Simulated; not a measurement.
# AsGeH5O2: relaxing the atoms

The task, for AsGeH5O2: one run (relaxing the atoms).

Method: DFT PBE0, Gaussian basis def2-svp.

## Step 1: The structure to begin with

Bond lengths: As1–O2 1.838 Å, As1–O3 1.839 Å, As1–Ge4 2.399 Å, O2–H5 0.990 Å, O3–H6 0.990 Å, Ge4–H7 1.550 Å, Ge4–H8 1.550 Å, Ge4–H9 1.550 Å. Angles: As1–O2–H5 104.5°, O2–As1–O3 92.2°, O2–As1–Ge4 92.0°, O3–As1–Ge4 92.1°, As1–O3–H6 104.5°, As1–Ge4–H7 109.4°, As1–Ge4–H8 109.4°, As1–Ge4–H9 109.4°, H7–Ge4–H8 109.6°, H7–Ge4–H9 109.5°, H8–Ge4–H9 109.5°.

Structure file:

```xyz
9

As   -1.1542    0.3695   -0.2001
O    -1.2649   -1.4487   -0.4483
O    -0.9200    0.1803    1.6138
Ge    1.2113    0.3657   -0.5966
H    -2.2155   -1.6658   -0.2756
H    -0.8147    1.1062    1.9489
H     1.8127    1.7177   -0.1354
H     1.4806    0.1654   -2.1098
H     1.8646   -0.7902    0.2032
```

## Step 2: Relaxing the atoms: AsGeH5O2

input.yaml

```yaml
crystal:
  periodic: [false, false, false]
  atoms:
    - { symbol: As, position_ang: [-1.154223, 0.36955, -0.200129] }
    - { symbol: O, position_ang: [-1.264909, -1.448735, -0.448318] }
    - { symbol: O, position_ang: [-0.919954, 0.180304, 1.61377] }
    - { symbol: Ge, position_ang: [1.211311, 0.365662, -0.59659] }
    - { symbol: H, position_ang: [-2.215481, -1.665839, -0.275624] }
    - { symbol: H, position_ang: [-0.814691, 1.106197, 1.948851] }
    - { symbol: H, position_ang: [1.8127, 1.717729, -0.135385] }
    - { symbol: H, position_ang: [1.480649, 0.165377, -2.109811] }
    - { symbol: H, position_ang: [1.864598, -0.790244, 0.203236] }
basis:
  gaussian: { orbitals: def2-svp }
hamiltonian:
  xc: pbe0
magnetization:
  spin_polarized: false
relax:
  f_tol: 0.02
  max_steps: 100
scf:
  lower_state_search: "off"
```

Started as:

```sh
dft run input.yaml --threads 2 --pin off --max-ram 8192MiB --backend cpu --events-out ev --progress --plain --runs-dir out
```

The log of the run:

```text
The last accepted step is kept in <dir> (removed where the run ends without a failure and the disk answers)
Engine: dft, x86_64-unknown-linux-gnu
Functional definition: PBE0
  parameter a = 0.25
  parameter kappa = 0.804
  parameter beta = 0.06672455060314922
  exchange = (1 - a)*pbe_x(kappa = kappa, mu = beta*pi^2/3) + a*exact_x
  correlation = pbe_c(beta = beta)
these checks for a lower state are left out or cut short: stability, starts, cluster_reference, orbital_swaps, neighbouring_geometries, increment
1216 factors; integrals over basis functions are off by at most 4.2e-4 eV
mean field evaluation 1: about -121491.0378 eV, gradient 6.4e1 eV
mean field evaluation 2: about -121466.5825 eV, gradient 1.3e2 eV
mean field evaluation 4: about -121498.4214 eV, gradient 2.6e0 eV
mean field evaluation 8: about -121498.4484 eV, gradient 5.8e-2 eV
mean field evaluation 16: about -121498.4484 eV, gradient 3.3e-6 eV
mean field -121498.44839223 eV, -4464.9856238084 hartree, gradient 3.4e-6 eV, S^2 0.000000; 0 other end points of the search recorded, 0 dependent functions left out
the calculation of the forces begins
reference -121498.44841840 eV, -4464.9856247702 hartree; 43, 43 occupied and 74, 74 virtual orbitals, 1216 factors
relax step   1: F+E_penalty+E_count = -121498.44839223 eV  Δ(F+E_penalty+E_count) = +0.000e0 eV  max|allowed force component| = 1.515e0 eV/Å  Δτ_max = 0.0000 Å  (15 SCF iters, accepted)
these checks for a lower state are left out or cut short: stability, starts, cluster_reference, orbital_swaps, neighbouring_geometries, increment
1216 factors; integrals over basis functions are off by at most 4.6e-4 eV
mean field -121498.54828376 eV, -4464.9892947544 hartree, gradient 1.3e-6 eV, S^2 0.000000; 0 other end points of the search recorded, 0 dependent functions left out
the calculation of the forces begins
reference -121498.54830985 eV, -4464.9892957131 hartree; 43, 43 occupied and 74, 74 virtual orbitals, 1216 factors
relax step   2: F+E_penalty+E_count = -121498.54828376 eV  Δ(F+E_penalty+E_count) = -9.989e-2 eV  max|allowed force component| = 7.991e-1 eV/Å  Δτ_max = 0.1937 Å  (20 SCF iters, accepted)
these checks for a lower state are left out or cut short: stability, starts, cluster_reference, orbital_swaps, neighbouring_geometries, increment
1216 factors; integrals over basis functions are off by at most 4.4e-4 eV
mean field evaluation 32: about -121498.5701 eV, gradient 2.5e-6 eV
mean field -121498.57012483 eV, -4464.9900973989 hartree, gradient 2.5e-6 eV, S^2 0.000000; 0 other end points of the search recorded, 0 dependent functions left out
the calculation of the forces begins
reference -121498.57015120 eV, -4464.9900983678 hartree; 43, 43 occupied and 74, 74 virtual orbitals, 1216 factors
relax step   3: F+E_penalty+E_count = -121498.57012483 eV  Δ(F+E_penalty+E_count) = -2.184e-2 eV  max|allowed force component| = 1.732e0 eV/Å  Δτ_max = 0.1382 Å  (21 SCF iters, accepted)
these checks for a lower state are left out or cut short: stability, starts, cluster_reference, orbital_swaps, neighbouring_geometries, increment
1216 factors; integrals over basis functions are off by at most 4.8e-4 eV
mean field -121498.64196068 eV, -4464.9927373175 hartree, gradient 1.4e-6 eV, S^2 0.000000; 0 other end points of the search recorded, 0 dependent functions left out
the calculation of the forces begins
reference -121498.64198694 eV, -4464.9927382827 hartree; 43, 43 occupied and 74, 74 virtual orbitals, 1216 factors
relax step   4: F+E_penalty+E_count = -121498.64196068 eV  Δ(F+E_penalty+E_count) = -7.184e-2 eV  max|allowed force component| = 3.476e-1 eV/Å  Δτ_max = 0.2000 Å  (20 SCF iters, accepted)
these checks for a lower state are left out or cut short: stability, starts, cluster_reference, orbital_swaps, neighbouring_geometries, increment
1216 factors; integrals over basis functions are off by at most 4.6e-4 eV
mean field -121498.68077666 eV, -4464.9941637787 hartree, gradient 1.6e-6 eV, S^2 0.000000; 0 other end points of the search recorded, 0 dependent functions left out
the calculation of the forces begins
reference -121498.68080314 eV, -4464.9941647517 hartree; 43, 43 occupied and 74, 74 virtual orbitals, 1216 factors
relax step   5: F+E_penalty+E_count = -121498.68077666 eV  Δ(F+E_penalty+E_count) = -3.882e-2 eV  max|allowed force component| = 2.523e-1 eV/Å  Δτ_max = 0.2000 Å  (26 SCF iters, accepted)
these checks for a lower state are left out or cut short: stability, starts, cluster_reference, orbital_swaps, neighbouring_geometries, increment
1216 factors; integrals over basis functions are off by at most 4.5e-4 eV
mean field -121498.69144120 eV, -4464.9945556930 hartree, gradient 1.7e-6 eV, S^2 0.000000; 0 other end points of the search recorded, 0 dependent functions left out
the calculation of the forces begins
reference -121498.69146762 eV, -4464.9945566642 hartree; 43, 43 occupied and 74, 74 virtual orbitals, 1216 factors
relax step   6: F+E_penalty+E_count = -121498.69144120 eV  Δ(F+E_penalty+E_count) = -1.066e-2 eV  max|allowed force component| = 3.641e-2 eV/Å  Δτ_max = 0.1053 Å  (20 SCF iters, accepted)
these checks for a lower state are left out or cut short: stability, starts, cluster_reference, orbital_swaps, neighbouring_geometries, increment
1216 factors; integrals over basis functions are off by at most 4.5e-4 eV
mean field -121498.69214481 eV, -4464.9945815504 hartree, gradient 1.5e-6 eV, S^2 0.000000; 0 other end points of the search recorded, 0 dependent functions left out
the calculation of the forces begins
reference -121498.69217122 eV, -4464.9945825210 hartree; 43, 43 occupied and 74, 74 virtual orbitals, 1216 factors
relax step   7: F+E_penalty+E_count = -121498.69214481 eV  Δ(F+E_penalty+E_count) = -7.036e-4 eV  max|allowed force component| = 7.799e-3 eV/Å  Δτ_max = 0.0242 Å  (20 SCF iters, accepted)
Total energy: -121498.69217122 eV, -4464.9945825210 hartree
Atom 0 at    -1.067656     0.417801    -0.087499 Å, force    -0.006590    -0.007799     0.004766 eV/Å
Atom 1 at    -1.243501    -1.360805    -0.338842 Å, force     0.003841     0.003404    -0.000001 eV/Å
Atom 2 at    -0.677431     0.490565     1.673226 Å, force     0.000065     0.001627     0.000438 eV/Å
Atom 3 at     1.291876     0.324592    -0.662472 Å, force     0.003152    -0.000794    -0.001331 eV/Å
Atom 4 at    -2.181560    -1.580144    -0.391093 Å, force    -0.001717     0.003646    -0.002898 eV/Å
Atom 5 at    -1.460511     0.780167     2.156647 Å, force    -0.000286    -0.001469    -0.000411 eV/Å
Atom 6 at     1.951230     1.672768    -0.317737 Å, force     0.002625     0.002298    -0.001682 eV/Å
Atom 7 at     1.442852     0.064278    -2.172996 Å, force    -0.000928    -0.002312     0.000414 eV/Å
Atom 8 at     1.944702    -0.809220     0.140766 Å, force    -0.000163     0.001399     0.000706 eV/Å
Dipole moment:    -0.469724     0.170726    -0.021985 e Å
Checks for a lower state left out: stability, starts, cluster_reference, orbital_swaps, neighbouring_geometries, increment
```

Wall time 25 s (2 threads of Intel Xeon at 2.30GHz, shared host); peak memory 0.3 GiB.

The steps of the relaxation:

```csv
step,energy from step 1 (eV),largest force component (eV/Å)
1,0.0000,1.5152
2,-0.0999,0.7991
3,-0.1217,1.7323
4,-0.1936,0.3476
5,-0.2324,0.2523
6,-0.2430,0.0364
7,-0.2438,0.0078
```

Step 1 is the start.

Before: Bond lengths: As1–O2 1.838 Å, As1–O3 1.839 Å, As1–Ge4 2.399 Å, O2–H5 0.990 Å, O3–H6 0.990 Å, Ge4–H7 1.550 Å, Ge4–H8 1.550 Å, Ge4–H9 1.550 Å. Angles: As1–O2–H5 104.5°, O2–As1–O3 92.2°, O2–As1–Ge4 92.0°, O3–As1–Ge4 92.1°, As1–O3–H6 104.5°, As1–Ge4–H7 109.4°, As1–Ge4–H8 109.4°, As1–Ge4–H9 109.4°, H7–Ge4–H8 109.6°, H7–Ge4–H9 109.5°, H8–Ge4–H9 109.5°.

After: Bond lengths: As1–O2 1.805 Å, As1–O3 1.805 Å, As1–Ge4 2.430 Å, O2–H5 0.965 Å, O3–H6 0.965 Å, Ge4–H7 1.540 Å, Ge4–H8 1.540 Å, Ge4–H9 1.535 Å. Angles: As1–O2–H5 109.0°, O2–As1–O3 101.3°, O2–As1–Ge4 91.4°, O3–As1–Ge4 91.3°, As1–O3–H6 109.0°, As1–Ge4–H7 109.2°, As1–Ge4–H8 109.5°, As1–Ge4–H9 108.5°, H7–Ge4–H8 109.0°, H7–Ge4–H9 110.3°, H8–Ge4–H9 110.3°.

## Step 3: Results

```
step  energy (eV)  charge  2S+1 typed  ⟨S²⟩  dipole (D)  time
   2  -121498.692       0           1  0.00        2.40  25 s
```

The values hold for the settings typed; their convergence was not tested in this session.
